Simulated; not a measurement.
# Ta2GaNi3: from a guess to a relaxed structure, part 2 of 3

Aim: relax a trial structure of Ta2GaNi3 and see where it ends.

DFT PBE, scalar-relativistic, plane waves, PAW.

### 3 A loose first relaxation

Contents of input.yaml:

```yaml
crystal:
  lattice:
    - [3.76179228, 0.0, 0.0]
    - [-1.88089614, 3.25780768, 0.0]
    - [0.0, 0.0, 6.38897234]
  atoms:
    - { symbol: Ta, position: [0.33333333, 0.66666667, 0.47840745] }
    - { symbol: Ta, position: [0.66666667, 0.33333333, 0.47840745] }
    - { symbol: Ga, position: [0.0, 0.0, 0.95923584] }
    - { symbol: Ni, position: [0.33333333, 0.66666667, 0.98967979], spin: 2.0 }
    - { symbol: Ni, position: [0.66666667, 0.33333333, 0.98967979], spin: 2.0 }
    - { symbol: Ni, position: [0.0, 0.0, 0.34680596], spin: 2.0 }
basis:
  ecutwfc: 420
kpoints:
  mp_grid: { grid: [6, 6, 4] }
hamiltonian:
  xc: pbe
scf:
  occupations: { method: gaussian, width: 0.1 }
  lower_state_search: "off"
output:
  forces: true
  stress: true
  eigenvalues: true
  populations: true
magnetization:
  spin_polarized: true
relax:
  adjacent_minimum: "off"
  f_tol: 0.04
  max_steps: 70
  cell: { stress_tol: 0.4 }
```

Run with:

```sh
dft run input.yaml --threads 4 --pin off --max-ram 8192MiB --backend cpu --events-out ev --progress --plain --runs-dir out
```

The program printed:

```text
Warning: RAYON_NUM_THREADS=4 ignored (pool sized by the plan → 4); use --threads N
Engine: dft, aarch64-unknown-linux-gnu
Pseudopotentials: kind: paw
Pseudopotential: Ta, paw, valence charge 13, recommended cutoff 420 eV (normal), Ta.paw
Pseudopotential: Ga, paw, valence charge 13, recommended cutoff 420 eV (normal), Ga.paw
Pseudopotential: Ni, paw, valence charge 18, recommended cutoff 420 eV (normal), Ni.paw
Functional definition: PBE
  parameter kappa = 0.804
  parameter beta = 0.06672455060314922
  exchange = pbe_x(kappa = kappa, mu = beta*pi^2/3)
  correlation = pbe_c(beta = beta)
Crystal: 6 atoms, lattice volume = 78.298 Å³
Basis set: ecut = 420 eV, 1533 PW (Γ), exchange–correlation on 54×54×90 points (8 copies of the dense FFT grid, shifted against one another)
Bands: 60, of which v1, the nominal top of the filled ones, is band 47 counted from 1 (46 counted from 0)
Symmetry: 12 space group operations
Space group: P6mm (ITA 183), of the structure as read, at distance tolerance 4.3e-5 Å
Magnetic group: BNS 183.185 (UNI 1415), of the structure as read, at distance tolerance 4.3e-5 Å
k-points: 21 of 144 (time reversal used)
Non-local potential: Ta, projectors of the file, l = 0: 3, l = 1: 2, l = 2: 2, l = 3: 1
Non-local potential: Ga, projectors of the file, l = 0: 2, l = 1: 2, l = 2: 3, l = 3: 1
Non-local potential: Ni, projectors of the file, l = 0: 3, l = 1: 2, l = 2: 3, l = 3: 1
PAW form: soft (Blöchl's): semilocal exchange-correlation on the pseudo side does not see the compensation charge
PAW one-centre angular grid: Ta, 590 points (default); XC on 64 Gauss nodes
PAW one-centre angular grid: Ga, 590 points (default); XC on 64 Gauss nodes
PAW one-centre angular grid: Ni, 590 points (default); XC on 64 Gauss nodes
Initial density: superposition of atomic densities (chi_scale 0.1, normalization cell)
Starting moments: Σ|m| = 6 μB on 3 of 6 sites
Initial wavefunctions: pseudopotential atomic-orbital guess
Functional: x = pbe(κ = 0.804, μ = 0.2195149727645171), c = pbe(β = 0.06672455060314922)
SCF iter   1: F=—  HF=-41155.245039 eV  |F-HF|=—  |Δ(HF+E_count)|=         —  Δρ=1.73e-1 (↑8.83e-2 ↓1.73e-1)  dr2=1.26e1  dr2_m=1.13e1  M=1.878 μB ∫|m|=2.086 μB  β_m=0.30  ethr=3.10e-3  ⟨swp⟩=5.9  Hψ=8992  notcnv=0  defer=14
preconditioner: auto → Kerker (q_TF=auto, 2.808 Å⁻¹)  [metal: Δε(μ)=0.040 eV  Ē_g=10.273 eV  σ=0.100 eV  W_gap=0.22  n_scr=34 (ndim 8)  ℏωp=30.6 eV  f_vac=0.000  D(μ)=4.54/eV (n_scr^D=36)]
spin=Collinear: Kerker preconditioning applied to the charge; magnetization (m = ρ↑ − ρ↓) channel mixes plain (no charge-response kernel on spin).
SCF iter   2: F=—  HF=-41154.210371 eV  |F-HF|=—  |Δ(HF+E_count)|=    1.03e0  Δρ=1.19e-1 (↑1.19e-1 ↓8.98e-2)  dr2=1.16e1  dr2_m=6.75e0  M=2.633 μB ∫|m|=2.947 μB  β_m=0.30  ethr=3.10e-3  ⟨swp⟩=2.5  Hψ=3909  notcnv=0  defer=228
SCF iter   3: F=—  HF=-41153.881546 eV  |F-HF|=—  |Δ(HF+E_count)|=   3.29e-1  Δρ=1.58e-1 (↑1.08e-1 ↓1.58e-1)  dr2=7.73e0  dr2_m=1.14e1  M=1.894 μB ∫|m|=2.300 μB  β_m=0.30  ethr=3.10e-3  ⟨swp⟩=2.0  Hψ=3464  notcnv=0  defer=227
SCF iter   4: F=—  HF=-41153.128068 eV  |F-HF|=—  |Δ(HF+E_count)|=   7.53e-1  Δρ=1.25e-1 (↑1.05e-1 ↓1.25e-1)  dr2=4.71e0  dr2_m=8.79e0  M=2.389 μB ∫|m|=2.780 μB  β_m=0.30  ethr=3.10e-3  ⟨swp⟩=2.1  Hψ=3905  notcnv=0  defer=240
SCF iter   5: F=—  HF=-41152.594874 eV  |F-HF|=—  |Δ(HF+E_count)|=   5.33e-1  Δρ=1.22e-1 (↑1.16e-1 ↓1.22e-1)  dr2=4.95e-1  dr2_m=1.02e1  M=1.974 μB ∫|m|=2.562 μB  β_m=0.30  ethr=3.10e-3  ⟨swp⟩=2.2  Hψ=3198  notcnv=0  defer=247
SCF iter   6: F=—  HF=-41153.207165 eV  |F-HF|=—  |Δ(HF+E_count)|=   6.12e-1  Δρ=9.11e-2 (↑9.11e-2 ↓9.03e-2)  dr2=2.83e-1  dr2_m=5.85e0  M=1.836 μB ∫|m|=2.350 μB  β_m=0.30  ethr=5.32e-4  ⟨swp⟩=2.1  Hψ=3338  notcnv=0  defer=244
Mixer restart at iter 6: flushing history
spin-set hold released at iteration 6 (the charge has settled, or the pull on large starting moments outlasts its swing): the magnetisation degrees of freedom join the quasi-Newton model from the next iteration; the mixer history was flushed
SCF iter   7: F=—  HF=-41153.551340 eV  |F-HF|=—  |Δ(HF+E_count)|=   3.44e-1  Δρ=7.13e-2 (↑6.99e-2 ↓7.13e-2)  dr2=1.95e-1  dr2_m=3.53e0  M=1.711 μB ∫|m|=2.142 μB  β_m=0.65  ethr=3.05e-4  ⟨swp⟩=2.2  Hψ=3478  notcnv=0  defer=239
SCF iter   8: F=—  HF=-41156.777765 eV  |F-HF|=—  |Δ(HF+E_count)|=    3.23e0  Δρ=1.47e-1 (↑1.28e-1 ↓1.47e-1)  dr2=4.75e1  dr2_m=1.45e0  M=0.440 μB ∫|m|=0.789 μB  β_m=0.29  ethr=2.10e-4  ⟨swp⟩=3.8  Hψ=6096  notcnv=0  defer=235  recentre
SCF iter   9: F=—  HF=-41154.055481 eV  |F-HF|=—  |Δ(HF+E_count)|=    2.72e0  Δρ=3.08e-2 (↑2.48e-2 ↓3.08e-2)  dr2=1.16e-1  dr2_m=5.34e-1  M=1.155 μB ∫|m|=1.415 μB  β_m=0.36  ethr=2.10e-4  ⟨swp⟩=3.7  Hψ=6246  notcnv=0  defer=249
SCF iter  10: F=—  HF=-41154.141471 eV  |F-HF|=—  |Δ(HF+E_count)|=   8.60e-2  Δρ=8.68e-3 (↑8.68e-3 ↓6.20e-3)  dr2=1.08e-2  dr2_m=3.75e-2  M=0.608 μB ∫|m|=0.770 μB  β_m=0.45  ethr=1.25e-4  ⟨swp⟩=1.8  Hψ=3510  notcnv=0  defer=242
SCF iter  11: F=—  HF=-41154.149545 eV  |F-HF|=—  |Δ(HF+E_count)|=   8.07e-3  Δρ=8.35e-3 (↑4.19e-3 ↓8.35e-3)  dr2=4.13e-2  dr2_m=2.41e-2  M=0.475 μB ∫|m|=0.599 μB  β_m=0.45  ethr=1.16e-5  ⟨swp⟩=2.1  Hψ=3660  notcnv=0  defer=238
SCF iter  12: F=—  HF=-41154.163148 eV  |F-HF|=—  |Δ(HF+E_count)|=   1.36e-2  Δρ=1.25e-2 (↑7.87e-3 ↓1.25e-2)  dr2=3.64e-1  dr2_m=1.79e-2  M=-0.020 μB ∫|m|=0.355 μB  β_m=0.49  ethr=1.16e-5  ⟨swp⟩=2.5  Hψ=4649  notcnv=0  defer=238  recentre
SCF iter  13: F=—  HF=-41154.157452 eV  |F-HF|=—  |Δ(HF+E_count)|=   5.70e-3  Δρ=2.38e-3 (↑1.46e-3 ↓2.38e-3)  dr2=1.66e-3  dr2_m=2.20e-3  M=0.241 μB ∫|m|=0.285 μB  β_m=0.50  ethr=1.16e-5  ⟨swp⟩=2.0  Hψ=3484  notcnv=0  defer=238
SCF iter  14: F=—  HF=-41154.158093 eV  |F-HF|=—  |Δ(HF+E_count)|=   6.40e-4  Δρ=1.12e-3 (↑6.19e-4 ↓1.12e-3)  dr2=8.30e-4  dr2_m=4.03e-4  M=0.233 μB ∫|m|=0.273 μB  β_m=0.64  ethr=1.79e-6  ⟨swp⟩=2.1  Hψ=3103  notcnv=0  defer=238
SCF iter  15: F=—  HF=-41154.158218 eV  |F-HF|=—  |Δ(HF+E_count)|=   1.25e-4  Δρ=2.70e-4 (↑2.01e-4 ↓2.70e-4)  dr2=3.91e-5  dr2_m=3.46e-5  M=0.230 μB ∫|m|=0.267 μB  β_m=0.70  ethr=8.92e-7  ⟨swp⟩=1.8  Hψ=2702  notcnv=0  defer=238
SCF iter  16: F=—  HF=-41154.158212 eV  |F-HF|=—  |Δ(HF+E_count)|=   6.26e-6  Δρ=1.36e-4 (↑1.36e-4 ↓1.26e-4)  dr2=5.87e-5  dr2_m=8.65e-7  M=0.229 μB ∫|m|=0.264 μB  β_m=0.65  ethr=4.21e-8  ⟨swp⟩=2.0  Hψ=3397  notcnv=0  defer=238
SCF iter  17: F=—  HF=-41154.158210 eV  |F-HF|=—  |Δ(HF+E_count)|=   1.69e-6  Δρ=4.82e-5 (↑4.82e-5 ↓3.76e-5)  dr2=6.03e-6  dr2_m=6.11e-7  M=0.229 μB ∫|m|=0.263 μB  β_m=0.68  ethr=4.21e-8  ⟨swp⟩=2.0  Hψ=2484  notcnv=0  defer=238
SCF iter  18: F=—  HF=-41154.158210 eV  |F-HF|=—  |Δ(HF+E_count)|=   1.28e-7  Δρ=7.43e-5 (↑3.59e-5 ↓7.43e-5)  dr2=1.08e-5  dr2_m=3.59e-7  M=0.227 μB ∫|m|=0.262 μB  β_m=0.68  ethr=6.48e-9  ⟨swp⟩=2.0  Hψ=3180  notcnv=0  defer=238
SCF iter  19: F=—  HF=-41154.158210 eV  |F-HF|=—  |Δ(HF+E_count)|=   2.18e-7  Δρ=3.22e-5 (↑3.22e-5 ↓8.97e-6)  dr2=7.17e-7  dr2_m=2.21e-7  M=0.226 μB ∫|m|=0.261 μB  β_m=0.84  ethr=6.48e-9  ⟨swp⟩=1.2  Hψ=2312  notcnv=0  defer=238
SCF iter  20: F=—  HF=-41154.158210 eV  |F-HF|=—  |Δ(HF+E_count)|=   2.62e-7  Δρ=4.00e-5 (↑4.00e-5 ↓2.07e-5)  dr2=2.66e-6  dr2_m=1.69e-7  M=0.225 μB ∫|m|=0.259 μB  β_m=0.92  ethr=7.71e-10  ⟨swp⟩=2.0  Hψ=3280  notcnv=0  defer=238  recentre
SCF iter  21: F=—  HF=-41154.158210 eV  |F-HF|=—  |Δ(HF+E_count)|=   2.56e-7  Δρ=2.98e-5 (↑2.64e-5 ↓2.98e-5)  dr2=2.16e-6  dr2_m=1.01e-7  M=0.223 μB ∫|m|=0.257 μB  β_m=0.96  ethr=7.71e-10  ⟨swp⟩=2.0  Hψ=3350  notcnv=0  defer=238
SCF iter  22: F=—  HF=-41154.158210 eV  |F-HF|=—  |Δ(HF+E_count)|=   1.43e-7  Δρ=3.77e-5 (↑1.80e-5 ↓3.77e-5)  dr2=2.06e-6  dr2_m=1.37e-7  M=0.222 μB ∫|m|=0.256 μB  β_m=0.98  ethr=7.71e-10  ⟨swp⟩=2.0  Hψ=3092  notcnv=0  defer=238
SCF iter  23: F=—  HF=-41154.158211 eV  |F-HF|=—  |Δ(HF+E_count)|=   9.53e-8  Δρ=2.71e-5 (↑2.71e-5 ↓1.34e-5)  dr2=1.01e-6  dr2_m=8.73e-8  M=0.221 μB ∫|m|=0.254 μB  β_m=0.13  ethr=7.71e-10  ⟨swp⟩=2.0  Hψ=3506  notcnv=0  defer=238
SCF iter  24: F=—  HF=-41154.158211 eV  |F-HF|=—  |Δ(HF+E_count)|=   5.88e-8  Δρ=1.48e-5 (↑1.48e-5 ↓6.40e-6)  dr2=1.91e-7  dr2_m=4.33e-8  M=0.220 μB ∫|m|=0.253 μB  β_m=0.49  ethr=7.71e-10  ⟨swp⟩=1.5  Hψ=2457  notcnv=0  defer=238
iter 25 did not close the SCF: its close was put off for a magnetic moment that had not settled (scf_convergence_deferred on its scf_iter line)
SCF iter  25: F=-41154.158211 eV  HF=-41154.158211 eV  |F-HF|=5.84e-8  |Δ(HF+E_count)|=   2.69e-7  Δρ=8.63e-6 (↑8.63e-6 ↓4.28e-6)  dr2=7.13e-8  dr2_m=1.44e-8  M=0.216 μB ∫|m|=0.249 μB  β_m=0.58  ethr=1.08e-10  ⟨swp⟩=12.0  Hψ=12133  notcnv=0
iter 26 did not close the SCF: its close was put off for a magnetic moment that had not settled (scf_convergence_deferred on its scf_iter line)
SCF iter  26: F=-41154.158211 eV  HF=-41154.158211 eV  |F-HF|=5.17e-8  |Δ(HF+E_count)|=   1.39e-7  Δρ=5.53e-6 (↑5.53e-6 ↓3.79e-6)  dr2=5.85e-8  dr2_m=2.43e-9  M=0.213 μB ∫|m|=0.245 μB  β_m=0.79  ethr=7.67e-11  ⟨swp⟩=3.0  Hψ=9878  notcnv=0
SCF iter  27: F=-41154.158211 eV  HF=-41154.158211 eV  |F-HF|=9.60e-10  |Δ(HF+E_count)|=   2.17e-8  Δρ=5.88e-7 (↑5.57e-7 ↓5.88e-7)  dr2=1.15e-9  dr2_m=3.66e-11  M=0.210 μB ∫|m|=0.242 μB  ethr=6.29e-11  ⟨swp⟩=3.1  Hψ=9596  notcnv=0
SCF 1 converged in 27 iterations: F = -41154.158211 eV  dr2 = 1.15e-9
relax step   1: F+E_penalty+E_count = -41154.15821106 eV  Δ(F+E_penalty+E_count) = +0.000e0 eV  max|allowed force component| = 4.927e0 eV/Å  Δτ_max = 0.0000 Å  P = +81.759 GPa  Ω = 78.298 Å³  (27 SCF iters, dr2 threshold 1.00e-7 eV, accepted)
[... from here on, the SCF cycles and remarks between the steps are left out ...]
relax step   2: F+E_penalty+E_count = -41159.11390152 eV  Δ(F+E_penalty+E_count) = -4.956e0 eV  max|allowed force component| = 2.068e0 eV/Å  Δτ_max = 0.0453 Å  P = +38.156 GPa  Ω = 85.301 Å³  energy of the carried Pulay correction = -4.628e-3 eV  (24 SCF iters, dr2 threshold 6.00e-7 eV, accepted)
relax step   3: F+E_penalty+E_count = -41161.85346961 eV  Δ(F+E_penalty+E_count) = -2.740e0 eV  max|allowed force component| = 1.334e0 eV/Å  Δτ_max = 0.0924 Å  P = +16.937 GPa  Ω = 87.991 Å³  energy of the carried Pulay correction = -6.303e-3 eV  (18 SCF iters, dr2 threshold 6.00e-7 eV, accepted)
relax step   4: F+E_penalty+E_count = -41163.22070940 eV  Δ(F+E_penalty+E_count) = -1.367e0 eV  max|allowed force component| = 1.257e0 eV/Å  Δτ_max = 0.0945 Å  P = +7.851 GPa  Ω = 88.287 Å³  energy of the carried Pulay correction = -6.483e-3 eV  (19 SCF iters, dr2 threshold 6.00e-7 eV, accepted)
relax step   5: F+E_penalty+E_count = -41164.01788129 eV  Δ(F+E_penalty+E_count) = -7.972e-1 eV  max|allowed force component| = 1.255e0 eV/Å  Δτ_max = 0.1052 Å  P = +4.343 GPa  Ω = 87.235 Å³  energy of the carried Pulay correction = -5.837e-3 eV  (16 SCF iters, dr2 threshold 6.00e-7 eV, accepted)
relax step   6: F+E_penalty+E_count = -41164.55871711 eV  Δ(F+E_penalty+E_count) = -5.408e-1 eV  max|allowed force component| = 7.175e-1 eV/Å  Δτ_max = 0.2000 Å  P = +1.688 GPa  Ω = 85.980 Å³  energy of the carried Pulay correction = -5.056e-3 eV  (14 SCF iters, dr2 threshold 6.00e-7 eV, accepted)
relax step   7: F+E_penalty+E_count = -41164.71054364 eV  Δ(F+E_penalty+E_count) = -1.518e-1 eV  max|allowed force component| = 3.327e-1 eV/Å  Δτ_max = 0.2000 Å  P = +3.290 GPa  Ω = 84.379 Å³  energy of the carried Pulay correction = -4.041e-3 eV  (18 SCF iters, dr2 threshold 6.00e-7 eV, accepted)
relax step   8: F+E_penalty+E_count = -41164.79529725 eV  Δ(F+E_penalty+E_count) = -8.475e-2 eV  max|allowed force component| = 4.813e-1 eV/Å  Δτ_max = 0.1951 Å  P = +1.113 GPa  Ω = 85.013 Å³  energy of the carried Pulay correction = -4.446e-3 eV  (18 SCF iters, dr2 threshold 6.00e-7 eV, accepted)
relax step   9: F+E_penalty+E_count = -41164.80745040 eV  Δ(F+E_penalty+E_count) = -1.215e-2 eV  max|allowed force component| = 2.797e-1 eV/Å  Δτ_max = 0.1178 Å  P = +0.408 GPa  Ω = 85.339 Å³  energy of the carried Pulay correction = -4.652e-3 eV  (14 SCF iters, dr2 threshold 6.00e-7 eV, accepted)
relax step  10: F+E_penalty+E_count = -41164.80920061 eV  Δ(F+E_penalty+E_count) = -1.750e-3 eV  max|allowed force component| = 1.056e-1 eV/Å  Δτ_max = 0.0794 Å  P = -1.859 GPa  Ω = 86.270 Å³  energy of the carried Pulay correction = -5.238e-3 eV  (15 SCF iters, dr2 threshold 6.00e-7 eV, accepted)
relax step  11: F+E_penalty+E_count = -41164.81647820 eV  Δ(F+E_penalty+E_count) = -7.278e-3 eV  max|allowed force component| = 1.872e-2 eV/Å  Δτ_max = 0.0185 Å  P = +0.037 GPa  Ω = 85.404 Å³  energy of the carried Pulay correction = -4.693e-3 eV  (14 SCF iters, dr2 threshold 6.00e-7 eV, accepted)
relax step  12: F+E_penalty+E_count = -41164.97267530 eV  Δ(F+E_penalty+E_count) = -1.562e-1 eV  max|allowed force component| = 1.688e-2 eV/Å  Δτ_max = 0.0000 Å  P = +3.075 GPa  Ω = 85.404 Å³  stress off target by 4.45e0 GPa  SCF on the basis re-selected at this cell (its energy is not comparable with the rows above)  (10 SCF iters)
relax step  13: F+E_penalty+E_count = -41164.99885885 eV  Δ(F+E_penalty+E_count) = -2.618e-2 eV  max|allowed force component| = 5.647e-2 eV/Å  Δτ_max = 0.0162 Å  P = +0.905 GPa  Ω = 86.597 Å³  energy of the carried Pulay correction = -5.222e-4 eV  (15 SCF iters, dr2 threshold 6.00e-7 eV, accepted)
relax step  14: F+E_penalty+E_count = -41165.00417451 eV  Δ(F+E_penalty+E_count) = -5.316e-3 eV  max|allowed force component| = 2.410e-2 eV/Å  Δτ_max = 0.0118 Å  P = +0.076 GPa  Ω = 87.118 Å³  energy of the carried Pulay correction = -7.709e-4 eV  (13 SCF iters, dr2 threshold 6.00e-7 eV, accepted)
relax step  15: F+E_penalty+E_count = -41165.00484694 eV  Δ(F+E_penalty+E_count) = -6.724e-4 eV  max|allowed force component| = 2.410e-2 eV/Å  Δτ_max = 0.0000 Å  P = +0.059 GPa  Ω = 87.118 Å³  stress off target by 7.23e-2 GPa  SCF on the basis re-selected at this cell (its energy is not comparable with the rows above)  (7 SCF iters)
basis re-selected at this cell: Δ(F+E_penalty+E_count) = -6.724e-4 eV, ΔP = -0.016 GPa vs the last step (what re-selecting the basis moved, of the pressure what is left beyond the Pulay correction that the steps carried, after the strain that the cell walked since its last selection, with what the two solves' SCF thresholds leave and, on support functions, any second-order correction that the steps lacked; it is no measure of the basis error at this ecutwfc). This SCF's stress stands 7.23e-2 GPa from its target on what of the cell is left free (relax.cell.stress_tol is 4.00e-1 GPa) and its largest allowed force component is 2.41e-2 eV/Å (relax.f_tol is 4.00e-2 eV/Å): within both
SCF converged after 7 iterations
Magnetization: -0.0000 μB (46.5000 up, 46.5000 down)
Absolute magnetization: 0.0000 μB (∫|ρ↑−ρ↓|, with the PAW one-centre terms)
Spin contamination: 0.0000 ħ² per cell (⟨S²⟩ above its minimum at these occupations)
Per-site moments (μB) at R_I (Å): [(-4.06678723486862e-6, 1.0333929891306395), (-4.066787234868622e-6, 1.0333929891306395), (9.678566342007155e-8, 0.9787477758678254), (-3.6693039951821205e-6, 1.0333929891306395), (-3.6693039951821226e-6, 1.0333929891306395), (-1.5184523925407853e-5, 0.9787477758678254)]
Free energy (F): -41165.004847 eV
Harris-Foulkes:  -41165.004847 eV  (|F-HF|=1.91e-9)
Internal energy: -41164.968575 eV  (E = F + TS)
E sigma→0 (E₀):  -41164.986711 eV
Entropy (-TS):   -0.036272 eV (-6.045 meV/atom)
Fermi energy:    16.760904 eV
--- Per-component energies (eV) ---
  E_band       = -1129.513701
  E_kinetic    = 1699.483947
  E_local      = -14736.598772  (includes V_loc(G=0)·N_el)
  E_nonlocal   = 2375.603268
  E_hartree    = 6279.540685
  E_xc         = -758.452589
  E_vxc        = -791.628357  (∫ρ·V_xc dr)
  E_paw        = -23683.865519  (= ΣΔE_a)
  E_vpaw       = -2235.462280  (= ΣTr[D̂ρ^β])
  E_aug_tail   = 0.001658  (compensation charges beyond the density's cutoff)
  E_ewald      = -12340.681252
  E_smearing   = -0.036272  (= −TS)
  E_closure    = 0.000000  (closes the sum)
  Σ components = -41165.004847   (vs F -41165.004847, Δ=0.00e0)
--- Forces (eV/Å), atoms counted from 1 ---
  atom   1  Ta    -0.00000000    -0.00000000     0.00031110
  atom   2  Ta     0.00000000     0.00000000     0.00031110
  atom   3  Ga     0.00000000     0.00000000    -0.02410069
  atom   4  Ni    -0.00000000     0.00000000     0.00383249
  atom   5  Ni    -0.00000000     0.00000000     0.00383249
  atom   6  Ni     0.00000000     0.00000000     0.01581683
  max |Σ_I F_I| component: 3.32e-6 eV/Å
--- Stress (GPa, compression-positive) ---
        0.052768       0.000000      -0.000000
       -0.000000       0.052768       0.000000
       -0.000000       0.000000       0.072347
  P = ⅓ Tr σ = 0.0593 GPa (0.593 kbar)
--- Band table (eV; the first three rows and the last of 42) ---
  k-point 0 ↑: bands = ["-86.3227", "-86.3123", "-86.0946", "-50.8063", "-50.5436", "-47.0421", "-47.0315", "-46.5933", "-46.5933", "-46.5736", "-46.5408", "-46.5408", "-46.4619", "-46.4619", "-17.9345", "-17.9345", "-17.5236", "-17.1601", "-16.6611", "-16.6611", "2.1511", "2.1871", "2.1871", "2.1952", "2.1952", "7.2349", "12.1705", "12.9355", "13.2919", "13.2919", "13.8683", "13.8713", "13.8805", "13.8805", "14.5498", "14.5498", "14.8903", "14.8903", "14.9764", "14.9764", "15.5482", "15.5482", "16.1870", "16.8858", "16.8858", "17.3224", "17.3224", "17.7319", "17.7319", "19.1125", "19.1435", "19.1435", "19.2665", "20.8029", "21.2417", "21.2417", "22.3668", "22.3668", "25.6396", "25.6965"]
[... 3 lines left out ...]
--- Relaxed structure (13 steps of the walk, 13 accepted, 2 SCFs on fresh bases) ---
  F+E_penalty+E_count = -41165.00484694 eV   max|allowed force component| = 2.410e-2 eV/Å   (the final SCF, on the basis selected at the relaxed cell)
  cell:  # Å, volume = 87.1175 Å³
    - [4.461190215095624, 5.016989996735768e-33, -4.7942596313583975e-18]
    - [-2.230595107547812, 3.8635040573873742, 2.3971298156792057e-18]
    - [-8.142499608525549e-18, 1.246359047473119e-32, 5.054443006210358]
  atoms:
    - { symbol: Ta, position: [0.33333333333333337, 0.6666666666666667, 0.5323923323843145] }
    - { symbol: Ta, position: [0.6666666666666667, 0.33333333333333337, 0.5323923323843145] }
    - { symbol: Ga, position: [-1.3386403921707715e-17, 2.955868077681253e-35, 0.8172491960474719] }
    - { symbol: Ni, position: [0.33333333333333337, 0.6666666666666667, 1.036750157353936] }
    - { symbol: Ni, position: [0.6666666666666667, 0.33333333333333337, 1.036750157353936] }
    - { symbol: Ni, position: [-5.668436079406123e-18, 8.867604233043999e-35, 0.28668210447602704] }
--- Löwdin populations: 6 sites ---
  site symbol       q [e]    m [muB]
     0     Ta     12.9601    -0.0000
     1     Ta     12.9601    -0.0000
     2     Ga     13.8073     0.0000
     3     Ni     17.5465    -0.0000
     4     Ni     17.5465    -0.0000
     5     Ni     17.5479    -0.0000
  spilling = 0.006791 (of n_electrons = 93.000000)
```

Wall time 2.7 min (4 threads of Arm Neoverse V2, shared host); peak memory 0.52 GiB.

Relaxation path:

```
step  E - E(step 1) (eV/cell)  largest force component (eV/Å)  pressure (GPa)  volume (Å³)
   1                   0.0000                          4.9268           81.76        78.30
   2                  -4.9557                          2.0685           38.16        85.30
   3                  -7.6953                          1.3342           16.94        87.99
   4                  -9.0625                          1.2571            7.85        88.29
   5                  -9.8597                          1.2546            4.34        87.23
   6                 -10.4005                          0.7175            1.69        85.98
   7                 -10.5523                          0.3327            3.29        84.38
   8                 -10.6371                          0.4813            1.11        85.01
   9                 -10.6492                          0.2797            0.41        85.34
  10                 -10.6510                          0.1056           -1.86        86.27
  11                 -10.6583                          0.0187            0.04        85.40
  12                 -10.8145                          0.0169            3.08        85.40
  13                 -10.8406                          0.0565            0.91        86.60
  14                 -10.8460                          0.0241            0.08        87.12
  15                 -10.8466                          0.0241            0.06        87.12
```

Step 1 is the start. Steps 12, 15 each repeat the geometry before them on a plane-wave basis chosen anew, so the energy can jump there without any move.

|  | before | after | change |
| --- | --- | --- | --- |
| a (Å) | 3.762 | 4.461 | +18.6 % |
| b (Å) | 3.762 | 4.461 | +18.6 % |
| c (Å) | 6.389 | 5.054 | -20.9 % |
| volume (Å³/atom) | 13.05 | 14.52 | +11.3 % |
| shortest distance (Å) | 2.172 | 2.373 | +9.2 % |
| space group (0.01 Å) | P6mm | P6mm | same |

Forces and stress were held to the start's 12 operations: a distortion of lower symmetry was not tested.

Per atom:

| atom | Löwdin electrons |
| --- | --- |
| Ta1 | 12.96 |
| Ta2 | 12.96 |
| Ga3 | 13.81 |
| Ni4 | 17.55 |
| Ni5 | 17.55 |
| Ni6 | 17.55 |

The Löwdin counts miss 0.63 of the 93 electrons, which the atomic orbitals do not span, so they are no charges.

[end of part 2 of 3]
